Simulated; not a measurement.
# LuBr3 (BiF3 type): response to moved atoms and strain

How does LuBr3 (BiF3 type) push back when it is distorted? Each run changes the relaxed cell in one way. The start comes from a prototype table, not from a measured structure.

Method: DFT PBEsol, scalar-relativistic, plane waves, PAW.

**1. Starting point**

The structure is cubic, space group Fm-3m (No. 225). Conventional cell: a = 7.185 Å, b = 7.185 Å, c = 7.185 Å, α = 90.00°, β = 90.00°, γ = 90.00°. Lu (site symmetry m-3m) is surrounded by 8 Br at 3.11 Å. Br (site symmetry m-3m) has 8 Br at 3.11 Å as nearest neighbours. Around Br (site symmetry -43m) lie 4 Lu at 3.11 Å.

Structure file:

```cif
data_structure
_symmetry_space_group_name_H-M 'Fm-3m'
_symmetry_Int_Tables_number 225
_cell_length_a 7.1847
_cell_length_b 7.1847
_cell_length_c 7.1847
_cell_angle_alpha 90.000
_cell_angle_beta 90.000
_cell_angle_gamma 90.000
_cell_volume 370.88
loop_
_atom_site_label
_atom_site_type_symbol
_atom_site_symmetry_multiplicity
_atom_site_Wyckoff_symbol
_atom_site_fract_x
_atom_site_fract_y
_atom_site_fract_z
_atom_site_occupancy
Lu1 Lu 4 a 0.00000 0.00000 0.00000 1
Br1 Br 4 b 0.50000 0.00000 0.00000 1
Br2 Br 8 c 0.25000 0.75000 0.75000 1
```

An earlier run at PBEsol left this cell at 23.180 Å³/atom and -0.06 GPa (8×8×8 mesh).

The changes: atom 3 (Br) moved 0.05 Å along x; strain e5 = -0.02, atoms carried along.

**2. Atom 3 (Br) moved 0.05 Å along x**

The input, input.yaml:

```yaml
crystal:
  lattice:
    - [0.0, 3.592360155, 3.592360155]
    - [3.592360155, 0.0, 3.592360155]
    - [3.592360155, 3.592360155, 0.0]
  atoms:
    - { symbol: Lu, position: [0.0, 0.0, 0.0] }
    - { symbol: Br, position: [0.5, 0.5, 0.5] }
    - { symbol: Br, position: [0.2430407869, 0.2569592131, 0.2569592131] }
    - { symbol: Br, position: [0.75, 0.75, 0.75] }
basis:
  ecutwfc: 420
  ecutrho_ratio: 4
kpoints:
  mp_grid: { grid: [8, 8, 8] }
hamiltonian:
  xc: pbesol
scf:
  occupations: { method: gaussian, width: 0.05 }
output:
  forces: true
  stress: true
  eigenvalues: true
  write_density: true
  write_potential: true
  elf: true
  volumetric_format: npy
```

The run is started by

```
$ dft run input.yaml --threads 4 --pin off --max-ram 4096MiB --backend cpu --events-out ev --progress --plain --runs-dir out
```

Standard output (excerpt; [...] marks lines left out):

```text
Warning: RAYON_NUM_THREADS=4 ignored (pool sized by the plan → 4); use --threads N
[...]
Pseudopotentials: kind: paw
Pseudopotential: Lu, paw, valence charge 25, recommended cutoff 420 eV (normal), Lu.paw
Pseudopotential: Br, paw, valence charge 7, recommended cutoff 420 eV (normal), Br.paw
Functional definition: PBEsol
[...]
Crystal: 4 atoms, lattice volume = 92.719 Å³
Basis set: ecut = 420 eV, 1837 PW (Γ), exchange–correlation on 72×72×72 points (8 copies of the dense FFT grid, shifted against one another)
Bands: 28, of which v1, the nominal top of the filled ones, is band 23 counted from 1 (22 counted from 0)
Symmetry: 4 space group operations
Space group: Imm2 (ITA 44), of the structure as read, at distance tolerance 4.5e-5 Å
k-points: 95 of 512 (time reversal used)
[...]
SCF iter   1: F=—  HF=-22825.480057 eV  |F-HF|=—  |Δ(HF+E_count)|=         —  Δρ=5.29e-3  dr2=5.99e-2  ethr=1.77e-3  ⟨swp⟩=7.2  Hψ=13388  notcnv=0
[...]
SCF iter   7: F=-22825.461685 eV  HF=-22825.461685 eV  |F-HF|=2.03e-9  |Δ(HF+E_count)|=   9.86e-8  Δρ=2.33e-6  dr2=3.75e-9  ethr=2.17e-10  ⟨swp⟩=18.0  Hψ=30559  notcnv=0
[...]
SCF converged after 7 iterations
Free energy (F): -22825.461685 eV
[...]
E sigma→0 (E₀):  -22825.461685 eV
Fermi energy:    10.021126 eV
[...]
--- Forces (eV/Å), atoms counted from 1 ---
  atom   1  Lu     0.02914026     0.00000000    -0.00000000
  atom   2  Br     0.16559250    -0.00000000     0.00000000
  atom   3  Br    -0.27286642    -0.00000000     0.00000000
  atom   4  Br     0.07793587     0.00000000    -0.00000000
[...]
--- Stress (GPa, compression-positive) ---
       -0.023642      -0.000000       0.000000
       -0.000000      -0.027449       0.527230
        0.000000       0.527230      -0.027449
  P = ⅓ Tr σ = -0.0262 GPa (-0.262 kbar)
--- Band table (eV; the first three rows and the last of 95) ---
  k-point 0: bands = ["-47.9461", "-18.5178", "-18.5148", "-18.5117", "-6.7918", "-5.1444", "-3.7645", "3.3501", "3.3502", "3.3502", "3.3762", "3.3778", "3.3795", "3.3934", "4.8002", "4.8159", "4.8352", "5.8700", "5.9439", "6.0105", "8.1174", "8.2227", "8.3335", "10.8246", "10.8300", [...]
[...]
```

It took 19 s on 4 threads of Arm Neoverse N1, shared host; peak memory 0.56 GiB.

Result: volume 23.180 Å³/atom, pressure -0.03 GPa, mesh gap 1.61 eV.

Forces on the atoms, as numbers:

| atom | x (eV/Å) | y (eV/Å) | z (eV/Å) |
| --- | --- | --- | --- |
| Lu1 | 0.029 | 0.000 | 0.000 |
| Br2 | 0.166 | 0.000 | 0.000 |
| Br3 | -0.273 | 0.000 | 0.000 |
| Br4 | 0.078 | 0.000 | 0.000 |

The maps below are laid out on the conventional cell.

Density in the ac plane at y = 0.000 (fractional), which holds Lu and Br.

Ten even steps from '0' (0.07 e/Å³) to '9' (47.50 e/Å³):
```
4200000000000002
0000000000000000
0000000000000000
0000000000000000
0000000000000000
0000000000000000
0000000000000000
0000000000000000
0000000000000000
0000000000000000
0000000000000000
0000000000000000
0000000000000000
0000000000000000
0000000000000000
0000000000000000
0000000000000000
0000000000000000
4200000000000002
9510000000000015
```
Columns run along a and rows up along c, over one cell in 16 and 20 even steps from the bottom left corner. Atoms in the plane (fractional): Lu at (0.00, 0.00), Br at (0.00, 0.50), Br at (0.50, 0.26), Br at (0.50, 0.75).

ELF in the same plane.

Ten even steps from ' ' (0.01) to '@' (0.89):
```
@@@@##--..::----------....--%%@@
%%##==..::**%%%%%%%%%%**::..==##
::::..::**@@@@@@%%@@@@@@**..  ..
      --##@@@@==..==@@@@##--    
....  ::**@@##..  ..##@@**::....
**==::..--%%%%==..==%%%%--..::==
@@%%**::..++%%@@%%%%%%++::--**%%
%%@@@@**::..++##%%##++::::**@@@@
::==@@%%==....::--::....==%%%%==
    ##@@**..          ..**@@##  
::==%%%%==..::--==--....==%%%%==
%%@@@@**::::++%%%%%%++::::**@@@@
@@%%**::::++%%%%##%%%%++::::**%%
**==::..==%%%%--  --%%%%==..::==
......::**@@##..  ..##@@**::....
      --##@@@@++::++@@@@##--    
::..  ..++@@@@@@@@@@@@@@++....::
%%##==..::**##%%%%%%##**::..==##
@@@@%%--  ..::------::....--##@@
%%@@@@==                  ==@@@@
```
Columns run along a and rows up along c, over one cell in 16 and 20 even steps from the bottom left corner. Atoms in the plane (fractional): Lu at (0.00, 0.00), Br at (0.00, 0.50), Br at (0.50, 0.26), Br at (0.50, 0.75).

Both are smooth PAW fields of the valence electrons: close to the nuclei they are not physical.

The highest ELF values outside the cores: 0.91 in the shell around Br, 0.9 Å from Br; 0.88 beside Br, off the lines to its neighbours, 0.8 Å from Br.

**3. Strain e5 = -0.02, atoms carried along**

The input, input.yaml:

```yaml
crystal:
  lattice:
    - [-0.0359236016, 3.592360155, 3.592360155]
    - [3.5564365534, 0.0, 3.5564365534]
    - [3.592360155, 3.592360155, -0.0359236016]
  atoms:
    - { symbol: Lu, position: [0.0, 0.0, 0.0] }
    - { symbol: Br, position: [0.5, 0.5, 0.5] }
    - { symbol: Br, position: [0.25, 0.25, 0.25] }
    - { symbol: Br, position: [0.75, 0.75, 0.75] }
basis:
  ecutwfc: 420
  ecutrho_ratio: 4
kpoints:
  mp_grid: { grid: [8, 8, 8] }
hamiltonian:
  xc: pbesol
scf:
  occupations: { method: gaussian, width: 0.05 }
output:
  forces: true
  stress: true
  eigenvalues: true
```

The run is started by

```
$ dft run input.yaml --threads 4 --pin off --max-ram 4096MiB --backend cpu --events-out ev --progress --plain --runs-dir out
```

Standard output (excerpt; [...] marks lines left out):

```text
Warning: RAYON_NUM_THREADS=4 ignored (pool sized by the plan → 4); use --threads N
[...]
[... 4 set-up lines as earlier in the session ...]
[...]
Crystal: 4 atoms, lattice volume = 92.710 Å³
Basis set: ecut = 420 eV, 1825 PW (Γ), exchange–correlation on 72×72×72 points (8 copies of the dense FFT grid, shifted against one another)
Bands: 28, of which v1, the nominal top of the filled ones, is band 23 counted from 1 (22 counted from 0)
Symmetry: 8 space group operations
Space group: Immm (ITA 71), of the structure as read, at distance tolerance 4.5e-5 Å
k-points: 95 of 512
[...]
SCF iter   1: F=—  HF=-22825.482483 eV  |F-HF|=—  |Δ(HF+E_count)|=         —  Δρ=5.29e-3  dr2=5.98e-2  ethr=1.77e-3  ⟨swp⟩=7.2  Hψ=13406  notcnv=0
[...]
SCF converged after 7 iterations
Free energy (F): -22825.463860 eV
[...]
E sigma→0 (E₀):  -22825.463860 eV
Fermi energy:    10.004004 eV
[...]
--- Forces (eV/Å), atoms counted from 1 ---
  atom   1  Lu    -0.00000000    -0.00000000    -0.00000000
  atom   2  Br    -0.00000000     0.00000000     0.00000000
  atom   3  Br    -0.00000000    -0.12205871    -0.00000000
  atom   4  Br     0.00000000     0.12205871    -0.00000000
[...]
--- Stress (GPa, compression-positive) ---
       -0.021420      -0.000000       0.803249
       -0.000000      -0.003364       0.000000
        0.803249       0.000000      -0.021420
  P = ⅓ Tr σ = -0.0154 GPa (-0.154 kbar)
--- Band table (eV; the first three rows and the last of 95) ---
  k-point 0: bands = ["-47.9440", "-18.5230", "-18.5125", "-18.5025", "-6.7899", "-5.1441", "-3.7625", "3.3511", "3.3521", "3.3535", "3.3762", "3.3800", "3.3838", "3.3957", "4.8140", "4.8193", "4.8253", "5.8868", "5.9415", "5.9990", "8.1757", "8.2270", "8.2750", "10.8262", "10.8287", [...]
[...]
```

Run time: 8 s. Hardware: 4 threads of Arm Neoverse N1, shared host; peak memory 0.57 GiB.

In short: volume 23.177 Å³/atom, pressure -0.02 GPa, mesh gap 1.64 eV.

Forces on the atoms, as numbers:

| atom | x (eV/Å) | y (eV/Å) | z (eV/Å) |
| --- | --- | --- | --- |
| Br3 | 0.000 | -0.122 | 0.000 |
| Br4 | 0.000 | 0.122 | 0.000 |

**4. Results**

| change | change of free energy (meV/atom) | largest force (eV/Å) | largest change of stress (GPa) |
| --- | --- | --- | --- |
| atom 3 (Br) moved 0.05 Å along x | 1.70 | 0.273 | 0.53 |
| strain e5 = -0.02, atoms carried along | 1.16 | 0.122 | 0.80 |

Moving atom 3 by 0.05 Å meets a restoring force of 0.273 eV/Å along the move, a force constant of about 5.5 eV/Å². The strain e5 = -0.02 changes that stress component by +0.80 GPa (compression positive), a ratio of 40 GPa; that is a secant over a finite strain with the atoms carried along, not the elastic constant. Not one of these changes lowers the energy. Spin–orbit coupling, which splits the 4f levels, is left out.
